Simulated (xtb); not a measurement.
**GFN2-xTB run of C2H7ClSn (SMILES C[CH2][SnH2][Cl])**

Wanted: a geometry optimisation of C2H7ClSn. 

Program for the calculation: xtb 6.7.1.

6 further runs of the same task are left out: 6 set aside as unsound or not needed.

### Step 1. The system as given

C2H7ClSn: 11 atoms, total charge 0, spin state singlet. SMILES: `C[CH2][SnH2][Cl]`. Geometry: a rough force-field guess. This is one conformer, not always the lowest. The run starts from this shape.

Bond lengths: C1–C2 1.494 Å, C2–Sn3 2.136 Å, Sn3–Cl4 2.272 Å, C1–H5 1.161 Å, C1–H6 1.138 Å, C1–H7 1.090 Å, C2–H8 1.080 Å, C2–H9 1.096 Å, Sn3–H10 1.801 Å, Sn3–H11 1.730 Å. Some angles: C1–C2–Sn3 108.9°, C2–Sn3–Cl4 110.7°, C1–C2–H8 112.3°, C1–C2–H9 106.8°, Sn3–C2–H8 109.8°, Sn3–C2–H9 109.7°, C2–C1–H5 107.8°, C2–C1–H6 110.6°, C2–C1–H7 114.5°, C2–Sn3–H10 108.6°.

### Step 2. A structure relaxation at GFN2-xTB

File struc.tmol:

```
$coord
     -0.093541443169      2.664702808335      0.435581871726  c
      0.048565961403      0.616617634465     -1.503088159527  c
      0.258892479074     -2.949295562703      0.375677553576  sn
     -3.204219616915     -3.572716211217      2.835534050001  cl
     -0.311615837951      4.575593865556     -0.620775031940  h
     -1.914670509471      2.511257047015      1.568661656052  h
      1.544662134269      2.780543019774      1.678643716505  h
     -1.552221038768      0.636837703999     -2.769960553476  h
      1.785602215159      0.938437993489     -2.585523283713  h
      2.979153235473     -2.938146178568      2.420361220421  h
      0.582791536835     -5.371357536636     -1.796184681457  h
$end
```

Run with:

```sh
$ xtb struc.tmol --uhf 0 --json --opt | tee struc.out
```

Standard output:

```text
* xtb version 6.7.1
[...]
          :  # basis functions                  35          :
[...]
          :  # electrons                        26          :
[...]
          :  Hamiltonian                  GFN2-xTB          :
[...]
          :  net charge                          0          :
          :  unpaired electrons                  0          :
[...]
   *** convergence criteria satisfied after 15 iterations ***
[...]
   *** GEOMETRY OPTIMIZATION CONVERGED AFTER 9 ITERATIONS ***
[...]
   *** convergence criteria satisfied after 3 iterations ***
[...]
         ::                     SUMMARY                     ::
         :::::::::::::::::::::::::::::::::::::::::::::::::::::
         :: total energy             -14.507277721474 Eh    ::
         :: gradient norm              0.000276012104 Eh/a0 ::
         :: HOMO-LUMO gap              4.782999252030 eV    ::
         ::.................................................::
         :: SCC energy               -14.618128060782 Eh    ::
         :: -> isotropic ES            0.005778866111 Eh    ::
         :: -> anisotropic ES          0.002481936198 Eh    ::
         :: -> anisotropic XC          0.005532274121 Eh    ::
         :: -> dispersion             -0.006612282332 Eh    ::
         :: repulsion energy           0.110850339309 Eh    ::
         :: add. restraining           0.000000000000 Eh    ::
         :: total charge               0.000000000000 e     ::
         :::::::::::::::::::::::::::::::::::::::::::::::::::::
[...]
        13        2.0000           -0.4122012             -11.2166 (HOMO)
        14                         -0.2364292              -6.4336 (LUMO)
[...]
     #   Z          covCN         q      C6AA      α(0)
     1   6 c        3.789    -0.098    22.375     6.737
     2   6 c        3.697    -0.075    22.109     6.726
     3  50 sn       3.569     0.201   325.560    32.970
     4  17 cl       0.809    -0.215   105.831    15.737
     5   1 h        0.925     0.042     2.418     2.432
     6   1 h        0.925     0.047     2.363     2.404
     7   1 h        0.925     0.038     2.481     2.463
     8   1 h        0.926     0.042     2.416     2.431
     9   1 h        0.926     0.036     2.496     2.471
    10   1 h        0.924    -0.008     3.200     2.797
    11   1 h        0.924    -0.011     3.261     2.824
[...]
     #   Z sym  total        # sym  WBO       # sym  WBO       # sym  WBO
 ---------------------------------------------------------------------------
     1   6 c    3.995 --     2 c    1.046     7 h    0.989     6 h    0.988
                             5 h    0.973
     2   6 c    3.991 --     1 c    1.046     9 h    0.981     8 h    0.976
                             3 sn   0.633    10 h    0.131    11 h    0.128
     3  50 sn   3.020 --     4 cl   0.992    10 h    0.692    11 h    0.691
                             2 c    0.633
     4  17 cl   1.240 --     3 sn   0.992
     5   1 h    0.991 --     1 c    0.973
     6   1 h    0.998 --     1 c    0.988
     7   1 h    0.999 --     1 c    0.989
     8   1 h    0.998 --     2 c    0.976
     9   1 h    0.999 --     2 c    0.981
    10   1 h    1.000 --     3 sn   0.692     2 c    0.131
[...]
molecular dipole:
                 x           y           z       tot (Debye)
 q only:        0.696       0.417      -0.554
   full:        0.618       0.852      -0.745       3.278
molecular quadrupole (traceless):
[...]
          | TOTAL ENERGY              -14.507277721474 Eh   |
          | GRADIENT NORM               0.000276012104 Eh/α |
          | HOMO-LUMO GAP               4.782999252030 eV   |
           -------------------------------------------------
[...]
```

Standard error:

```text
normal termination of xtb
```

Wall time 0.087 s (1 thread of Intel Xeon 6975P-C (Granite Rapids), shared host).

The path in brief:

```tsv
step	energy from the first frame kept (eV)
0	0.0000
1	-0.2131
2	-0.2323
3	-0.2471
4	-0.2480
5	-0.2484
6	-0.2485
7	-0.2487
8	-0.2487
```

After the run. Bond lengths: C1–C2 1.513 Å, C2–Sn3 2.198 Å, Sn3–Cl4 2.305 Å, C1–H5 1.089 Å, C1–H6 1.088 Å, C1–H7 1.088 Å, C2–H8 1.089 Å, C2–H9 1.087 Å, Sn3–H10 1.710 Å, Sn3–H11 1.712 Å. Some angles: C1–C2–Sn3 112.7°, C2–Sn3–Cl4 107.4°, C1–C2–H8 110.8°, C1–C2–H9 110.9°, Sn3–C2–H8 106.5°, Sn3–C2–H9 107.6°, C2–C1–H5 109.7°, C2–C1–H6 111.1°, C2–C1–H7 111.3°, C2–Sn3–H10 115.0°.

### Step 3. What came out

Level: GFN2-xTB.

```
                      quantity          value
       total energy at the end   -14.50728 Eh
                 dipole moment         3.28 D
                   HOMO energy      -11.22 eV
                   LUMO energy       -6.43 eV
                 HOMO–LUMO gap        4.78 eV
             dispersion energy  -17.36 kJ/mol
mean polarisability (D4 model)     80.0 bohr³
```

At the final geometry: Bond lengths: C1–C2 1.513 Å, C2–Sn3 2.198 Å, Sn3–Cl4 2.305 Å, C1–H5 1.089 Å, C1–H6 1.088 Å, C1–H7 1.088 Å, C2–H8 1.089 Å, C2–H9 1.087 Å, Sn3–H10 1.710 Å, Sn3–H11 1.712 Å. Some angles: C1–C2–Sn3 112.7°, C2–Sn3–Cl4 107.4°, C1–C2–H8 110.8°, C1–C2–H9 110.9°, Sn3–C2–H8 106.5°, Sn3–C2–H9 107.6°, C2–C1–H5 109.7°, C2–C1–H6 111.1°, C2–C1–H7 111.3°, C2–Sn3–H10 115.0°. The optimisation took 9 steps and changed the energy by -0.249 eV.
